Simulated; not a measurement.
# C4H10OS (diethyl sulfoxide) at revPBE/6-31G(d) (spherical functions)

Aim: the electronic atomisation energy of C4H10OS (diethyl sulfoxide) at revPBE/6-31G* (spherical functions), from 5 runs. 

The results are computed with an electronic-structure code.

55 further runs of the same task are left out: 55 set aside as unsound or not needed. Runs told in other sessions of the task aren't counted.

**1. The system as given**

The species is C4H10OS (16 atoms), meant as a singlet with charge 0. SMILES: `CCS(=O)CC`. Geometry: relaxed at PBE0-D4/def2-TZVP. This is one conformer, not always the lowest.

Bond lengths: C1–C2 1.513 Å, C2–S3 1.817 Å, S3–O4 1.486 Å, S3–C5 1.810 Å, C5–C6 1.515 Å, C1–H7 1.092 Å, C1–H8 1.091 Å, C1–H9 1.092 Å, C2–H10 1.093 Å, C2–H11 1.094 Å, C5–H12 1.094 Å, C5–H13 1.092 Å, C6–H14 1.092 Å, C6–H15 1.092 Å, C6–H16 1.091 Å. Some angles: C1–C2–S3 113.8°, C2–S3–O4 107.0°, C2–S3–C5 98.3°, O4–S3–C5 106.7°, S3–C5–C6 109.2°, C1–C2–H10 110.9°, C1–C2–H11 113.6°, S3–C2–H10 103.3°, S3–C2–H11 106.9°, C2–C1–H7 110.2°.

**2. The energy at revPBE/6-31G(d) (spherical functions)**

Contents of input.yaml:

```yaml
crystal:
  periodic: [false, false, false]
  atoms:
    - {symbol: C, position_ang: [-0.123020, 0.241500, 2.156020]}
    - {symbol: C, position_ang: [0.469190, -0.914860, 1.380160]}
    - {symbol: S, position_ang: [-0.259830, -1.142400, -0.268340]}
    - {symbol: O, position_ang: [-1.728310, -0.972440, -0.119940]}
    - {symbol: C, position_ang: [0.362620, 0.371380, -1.040950]}
    - {symbol: C, position_ang: [-0.193760, 0.479470, -2.445930]}
    - {symbol: H, position_ang: [0.152180, 0.168120, 3.210080]}
    - {symbol: H, position_ang: [0.227550, 1.207140, 1.789040]}
    - {symbol: H, position_ang: [-1.212030, 0.218420, 2.081640]}
    - {symbol: H, position_ang: [0.263620, -1.865280, 1.879430]}
    - {symbol: H, position_ang: [1.551920, -0.842030, 1.242500]}
    - {symbol: H, position_ang: [1.454880, 0.306550, -1.032990]}
    - {symbol: H, position_ang: [0.046800, 1.214980, -0.423520]}
    - {symbol: H, position_ang: [0.137910, 1.406740, -2.917150]}
    - {symbol: H, position_ang: [0.134950, -0.355450, -3.069080]}
    - {symbol: H, position_ang: [-1.284680, 0.478150, -2.420960]}
basis:
  gaussian:
    orbitals: 6-31G_st_-spherical.json
hamiltonian:
  xc: {name: revPBE}
accuracy: high
output: {orbitals: {seedname: orbitals}}
```

The basis set 6-31G* is read from a file made from the Basis Set Exchange's data (not shown).

Launch:

```
$ dft run input.yaml --threads 1 --pin off --max-ram 3480MiB --events-out events.jsonl --progress --plain --runs-dir runs
```

The program printed:

```text
Warning: RAYON_NUM_THREADS=1 ignored (pool sized by the plan → 1); use --threads N
Functional definition: revPBE
  name "revPBE"
  parameter kappa = 1.245
  parameter beta = 0.06672455060314922
  exchange = pbe_x(kappa = kappa, mu = beta*pi^2/3)
  correlation = pbe_c(beta = beta)
2736 factors; integrals over basis functions are off by at most 9.3e-9 eV
mean field evaluation 1: about -17172.2961 eV, gradient 8.4e1 eV
mean field evaluation 2: about -17117.9437 eV, gradient 1.8e2 eV
mean field evaluation 4: about -17187.7187 eV, gradient 9.6e0 eV
mean field evaluation 8: about -17187.8894 eV, gradient 4.1e-1 eV
mean field evaluation 16: about -17187.8898 eV, gradient 8.3e-5 eV
mean field -17187.88978099 eV, -631.6432990811 hartree, gradient 9.2e-8 eV, S^2 0.000000; 0 other end points of the search recorded, 0 dependent functions left out
reference -17187.88978443 eV, -631.6432992076 hartree; 29, 29 occupied and 79, 79 virtual orbitals, 2736 factors
Total energy: -17187.88978443 eV, -631.6432992076 hartree
```

Run time: 7.2 s. Hardware: 1 thread of Intel Xeon 6975P-C (Granite Rapids), shared host; peak memory 0.37 GiB.

**3. The C atom at the same level**

Contents of job.yaml:

```yaml
crystal:
  periodic: [false, false, false]
  atoms:
    - {symbol: C, position_ang: [0.000000, 0.000000, 0.000000]}
basis:
  gaussian:
    orbitals: 6-31G_st_-spherical.json
total_charge: 0
magnetization:
  spin_polarized: true
  initial_magnetization: 2
hamiltonian:
  xc: {name: revPBE}
accuracy: high
```

The basis set 6-31G* is read from a file made from the Basis Set Exchange's data (not shown).

Run the same way, it converges to -37.83147 Eh (log not shown).

**4. The H atom**

Contents of molecule.yaml:

```yaml
crystal:
  periodic: [false, false, false]
  atoms:
    - {symbol: H, position_ang: [0.000000, 0.000000, 0.000000]}
basis:
  gaussian:
    orbitals: "6-31G*"
magnetization:
  spin_polarized: true
  initial_magnetization: 1
hamiltonian:
  xc: {name: revPBE}
accuracy: high
```

Run the same way, it converges to -0.50194 Eh (log not shown).

**5. The O atom**

Contents of in.yaml:

```yaml
crystal:
  periodic: [false, false, false]
  atoms:
    - {symbol: O, position_ang: [0.000000, 0.000000, 0.000000]}
basis:
  gaussian:
    orbitals: 6-31G_st_-spherical.json
magnetization:
  spin_polarized: true
  initial_magnetization: 2
hamiltonian:
  xc: {name: revPBE}
accuracy: high
```

The basis set 6-31G* is read from a file made from the Basis Set Exchange's data (not shown).

Run the same way, it converges to -75.03431 Eh (log not shown).

**6. The S atom at the same level**

Contents of molecule.yaml:

```yaml
basis:
  gaussian: {orbitals: 6-31G_st_-spherical.json}
crystal:
  periodic: [false, false, false]
  atoms:
    - {symbol: S, position_ang: [0.000000, 0.000000, 0.000000]}
accuracy: high
hamiltonian: {xc: {name: revPBE}}
magnetization: {spin_polarized: true, initial_magnetization: 2}
```

The basis set 6-31G* is read from a file made from the Basis Set Exchange's data (not shown).

Run the same way, it converges to -398.01096 Eh (log not shown).

**7. Summary of results**

Level: revPBE/6-31G* (spherical functions).

| quantity | value |
| --- | --- |
| molecule: total energy | -631.64330 Eh |
| molecule: HOMO energy | -4.69 eV |
| molecule: LUMO energy | 0.74 eV |
| molecule: HOMO–LUMO gap | 5.42 eV |
| C atom: total energy | -37.83147 Eh |
| C atom: ⟨S²⟩ | 2.002 |
| H atom: total energy | -0.50194 Eh |
| H atom: ⟨S²⟩ | 0.750 |
| O atom: total energy | -75.03431 Eh |
| O atom: ⟨S²⟩ | 2.002 |
| S atom: total energy | -398.01096 Eh |
| S atom: ⟨S²⟩ | 2.002 |
| electronic atomisation energy | 61.302 eV |

**Reading.** Taking the molecule apart into free atoms costs 61.30 eV (1414 kcal/mol), before zero-point energy and without spin-orbit coupling.
